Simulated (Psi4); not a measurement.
# SiNH4ClO (SMILES N[SiH](O)Cl): HSE06/6-31G(d) (spherical functions)

What is the vertical ionisation energy of SiNH4ClO at HSE06/6-31G* (spherical functions)? Input form: a Python script.

The results are computed with Psi4 1.11.

2 further runs of the same task are left out: 2 set aside as unsound or not needed.

**1. The molecule**

SiNH4ClO: 8 atoms, total charge 0, spin state singlet. SMILES: `N[SiH](O)Cl`. The coordinates come from a PBE0-D4/def2-TZVP relaxation. This is one conformer, not always the lowest.

Bond lengths: N1–Si2 1.700 Å, Si2–O3 1.631 Å, Si2–Cl4 2.058 Å, N1–H5 1.006 Å, N1–H6 1.007 Å, Si2–H7 1.474 Å, O3–H8 0.960 Å. Angles: N1–Si2–O3 111.2°, N1–Si2–Cl4 104.5°, O3–Si2–Cl4 112.6°, N1–Si2–H7 117.4°, O3–Si2–H7 103.8°, Cl4–Si2–H7 107.5°, Si2–N1–H5 120.7°, Si2–N1–H6 121.4°, Si2–O3–H8 116.7°, H5–N1–H6 112.4°.

**2. A single-point energy at HSE06/6-31G(d) (spherical functions)**

Contents of clh4nosi.xyz:

```xyz
8
ClH4NOSi
N     -0.749800     0.885600    -0.289000
Si     0.524400    -0.226200    -0.115300
O      0.551300    -0.861300     1.386900
Cl     0.173100    -1.641600    -1.566900
H     -1.217200     0.998000    -1.172700
H     -0.806900     1.712400     0.283000
H      1.896700     0.277200    -0.308600
H     -0.279500    -1.201200     1.726700
```

Contents of calc.py:

```python
import psi4

psi4.set_memory('2200 MB')
psi4.set_num_threads(1)
psi4.set_output_file('clh4nosi.out', False)

with open('clh4nosi.xyz') as f:
    atoms = ''.join(f.readlines()[2:])
m = psi4.geometry('0 1\n' + atoms + 'symmetry c1\nno_reorient\nno_com')

psi4.set_options({
    'basis': '6-31G*',
    'puream': True,
    'e_convergence': 1e-09,
    'd_convergence': 1e-08,
    'scf_type': 'pk',
    'dft_radial_points': 99,
    'dft_spherical_points': 590,
})

result, w = psi4.energy("hse06", molecule=m, return_wfn=True)
psi4.oeprop(w, "LOWDIN_CHARGES", "MAYER_INDICES", "WIBERG_LOWDIN_INDICES")
print(f'hse06 energy: {result:.10f} Eh')
```

Command:

```
$ python calc.py
```

clh4nosi.out:

```text
[...]
  Running in c1 symmetry.
[...]
  Nuclear repulsion =  228.759091773363366
[...]
  Multiplicity = 1
[...]
  Nalpha       = 25
  Nbeta        = 25
[...]
    Number of basis functions: 72
[...]
   @RKS iter   1:  -881.44374804475706   -2.62505e-02   1.24621e-02 DIIS/ADIIS
[...]
   @RKS iter  11:  -881.77852127281608   -2.72848e-12   7.18859e-09 DIIS
[...]
    Orbital Energies [Eh]
    ---------------------
    Doubly Occupied:
       1A   -101.670699     2A    -66.295933     3A    -19.213753
       4A    -14.368371     5A     -9.497278     6A     -7.227809
       7A     -7.222266     8A     -7.222037     9A     -5.363504
      10A     -3.699319    11A     -3.697093    12A     -3.695163
      13A     -1.027113    14A     -0.873818    15A     -0.822188
      16A     -0.572763    17A     -0.510537    18A     -0.489756
      19A     -0.416759    20A     -0.398878    21A     -0.357095
      22A     -0.338754    23A     -0.314825    24A     -0.312194
      25A     -0.270980
[...]
  @RKS Final Energy:  -881.77852127281608
   => Energetics <=
    Nuclear Repulsion Energy =            228.7590917733633660
    One-Electron Energy =               -1673.1214260549545543
    Two-Electron Energy =                 613.2373075428330367
    DFT Exchange-Correlation Energy =     -50.6534945340577778
    Empirical Dispersion Energy =           0.0000000000000000
    VV10 Nonlocal Energy =                  0.0000000000000000
    Total Energy =                       -881.7785212728160786
[...]
 Multipole Moments:
 ------------------------------------------------------------------------------------
     Multipole            Electronic (a.u.)      Nuclear  (a.u.)        Total (a.u.)
 ------------------------------------------------------------------------------------
 L = 1.  Multiply by 2.5417464519 to convert [e a0] to [Debye]
 Dipole X            :        -17.7905553           17.0816124           -0.7089429
 Dipole Y            :         57.5256674          -56.6517216            0.8739458
 Dipole Z            :         35.5680644          -35.2450930            0.3229714
 Magnitude           :                                                    1.1707655
[...]
```

The script printed:

```text
hse06 energy: -881.7785212728 Eh
```

It took 40 s on 1 thread of AMD EPYC 7R43 (Zen 3), shared host; peak memory 1.1 GiB.

**3. The doublet cation**

Contents of job.py:

```python
import psi4

psi4.set_memory(2200000000)
psi4.set_num_threads(1)
psi4.core.set_output_file('clh4nosi.out', False)

mol = psi4.geometry("""
1 2
N     -1.41691665     1.67354146    -0.54613085
Si     0.99097238    -0.42745605    -0.21788542
O      1.04180601    -1.62762111     2.62086116
Cl     0.32711159    -3.10217441    -2.96101186
H     -2.30017464     1.88594667    -2.21608183
H     -1.52482001     3.23596702     0.53479249
H      3.58424354     0.52383208    -0.58316948
H     -0.52817845    -2.26993902     3.26299010
units au
symmetry c1
no_reorient
no_com
""")

psi4.set_options({
    'basis': '6-31G*',
    'reference': 'uks',
    'puream': True,
    'e_convergence': 1e-09,
    'd_convergence': 1e-08,
    'scf_type': 'pk',
    'dft_radial_points': 99,
    'dft_spherical_points': 590,
    'maxiter': 100,
})

result, w = psi4.energy('hse06', molecule=mol, return_wfn=True)
psi4.oeprop(w, 'MAYER_INDICES', 'MULLIKEN_CHARGES', 'QUADRUPOLE')
print('E =', round(result, 9))
```

Command:

```
$ python job.py
```

clh4nosi.out (excerpt; [...] marks lines left out):

```text
[...]
  Running in c1 symmetry.
[...]
  Nuclear repulsion =  228.759091881909143
[...]
  Multiplicity = 2
[...]
  Nalpha       = 25
  Nbeta        = 24
[...]
    Number of basis functions: 72
[...]
   @UKS iter   1:  -881.00576010082625    4.11737e-01   1.25370e-02 DIIS/ADIIS
[...]
   @UKS iter  18:  -881.40339589158850   -7.61702e-12   9.99691e-09 DIIS
[...]
   @S^2 Observed:                7.570732498E-01
[...]
  @UKS Final Energy:  -881.40339589158850
   => Energetics <=
    Nuclear Repulsion Energy =            228.7590918819091428
    One-Electron Energy =               -1661.1422059285159776
    Two-Electron Energy =                 601.3510452694275727
    DFT Exchange-Correlation Energy =     -50.3713271144092545
    Empirical Dispersion Energy =           0.0000000000000000
    VV10 Nonlocal Energy =                  0.0000000000000000
    Total Energy =                       -881.4033958915885023
[...]
 Multipole Moments:
 ------------------------------------------------------------------------------------
     Multipole            Electronic (a.u.)      Nuclear  (a.u.)        Total (a.u.)
 ------------------------------------------------------------------------------------
 L = 1.  Multiply by 2.5417464519 to convert [e a0] to [Debye]
 Dipole X            :        -18.0496585           17.0816123           -0.9680462
 Dipole Y            :         57.7939459          -56.6517216            1.1422243
 Dipole Z            :         34.9306720          -35.2450929           -0.3144209
 Magnitude           :                                                    1.5299184
 L = 2.  Multiply by 1.3450342976 to convert [e a0^2] to [Debye ang]
 Quadrupole XX       :        -81.7419926           59.0455028          -22.6964898
 Quadrupole XY       :         58.0352551          -59.5412367           -1.5059816
[...]
  Mulliken Charges: (a.u.)
   Center  Symbol    Alpha    Beta     Spin     Total
       1     N     4.20549  3.38497  0.82052 -0.59046
       2    SI     6.55941  6.62205 -0.06265  0.81854
       3     O     4.34771  4.27659  0.07112 -0.62430
       4    CL     8.60176  8.50018  0.10158 -0.10194
       5     H     0.25263  0.27875 -0.02612  0.46862
       6     H     0.25306  0.27936 -0.02631  0.46758
       7     H     0.52512  0.40212  0.12301  0.07276
       8     H     0.25482  0.25598 -0.00115  0.48920
   Total alpha = 25.00000, Total beta = 24.00000, Total charge =  1.00000
[...]
```

Standard output:

```text
E = -881.403395892
```

Run time: 77 s. Hardware: 1 thread of AMD EPYC 7R43 (Zen 3), shared host; peak memory 1.1 GiB.

**4. Results**

Level: HSE06/6-31G* (spherical functions).

```
                                          quantity          value
                    singlet SiNH4ClO: total energy  -881.77852 Eh
                   singlet SiNH4ClO: dipole moment         2.98 D
                     singlet SiNH4ClO: HOMO energy       -7.37 eV
                     singlet SiNH4ClO: LUMO energy        1.10 eV
                   singlet SiNH4ClO: HOMO–LUMO gap        8.47 eV
                      doublet cation: total energy  -881.40340 Eh
doublet cation: HOMO energy (highest over α and β)      -13.93 eV
 doublet cation: LUMO energy (lowest over α and β)      -12.92 eV
                              doublet cation: ⟨S²⟩          0.757
vertical ionisation energy (to the doublet cation)      10.208 eV
```

In words: The vertical ionisation energy comes to 10.21 eV (235 kcal/mol). −ε(HOMO) before ionisation, 7.37 eV, is 2.83 eV below this ionisation energy.
